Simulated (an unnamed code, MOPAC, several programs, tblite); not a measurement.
Energy against volume for LaBi in the CsCl structure, at fixed shape and fractional coordinates, computed by several methods (PBE and r2SCAN, where shown, with plane waves in the unnamed code); the cell shown is that of r2SCAN. The symmetry is Pm-3m (No. 221, cubic); conventional cell a = 4.049 Å, 33.18 Å³ an atom. La is surrounded by 8 Bi at 3.51 Å; Bi is surrounded by 8 La at 3.51 Å. All values are calculated for a non-magnetic cell, which may be hypothetical. Energies count from each curve's lowest point; fits are third-order Birch-Murnaghan.

```xyz
2
Lattice="4.0486 0.0000 0.0000 0.0000 4.0486 0.0000 0.0000 0.0000 4.0486" Properties=species:S:1:pos:R:3 pbc="T T T"
La    0.0000    0.0000    0.0000
Bi    2.0243    2.0243    2.0243
```

GFN2-xTB (tblite), on the shape of the cell shown, as a cluster of 16 atoms at the zone centre:
```
V (Å³/atom)  E (meV/atom)
     29.199        304.02
     31.190        174.67
     33.181         90.31
     35.172         39.83
     37.163          0.00
```
The lowest point is an end point, so the minimum isn't bracketed.

PBE, on the shape of its own relaxed cell:
```tsv
V (Å³/atom)	E (meV/atom)
31.274	20.06
32.272	4.68
33.270	0.00
34.268	4.51
35.267	16.90
```
V₀ = 33.25 Å³ an atom and B₀ = 49 GPa.

GFN1-xTB (tblite), on the shape of the cell shown, as a cluster of 16 atoms at the zone centre:
```
V (Å³/atom)  E (meV/atom)
     29.199        559.49
     31.190        338.99
     33.181        180.26
     35.172         70.43
     37.163          0.00
```
The lowest point is an end point, so the minimum isn't bracketed.

PM7 (MOPAC), on the shape of the cell shown, as a cluster of 16 atoms at the zone centre:
```tsv
V (Å³/atom)	E (meV/atom)
29.199	84.56
31.190	0.00
33.181	75.49
35.172	266.62
37.163	530.09
```

Task: r2SCAN, on the shape of its own relaxed cell, gives
```csv
V (Å³/atom),E (meV/atom)
31.190,22.46
32.186,5.33
33.181,0.00
34.177,4.82
35.172,18.33
```
What equilibrium volume and bulk modulus follow?

Result: V₀ = 33.18 Å³ an atom and B₀ = 54 GPa.

Wall time of the runs, where recorded: PBE single point in the unnamed code (5 runs, 2 atoms), 0.72 to 0.86 s each on 2 threads; r2SCAN single point in the unnamed code (5 runs, 2 atoms), 1.9 to 2.1 s each on 2 threads. They ran on Arm Neoverse V2. The times give a sense of scale, and aren't a controlled comparison. The hosts were shared, so the times are rough. The unnamed code was a development build.
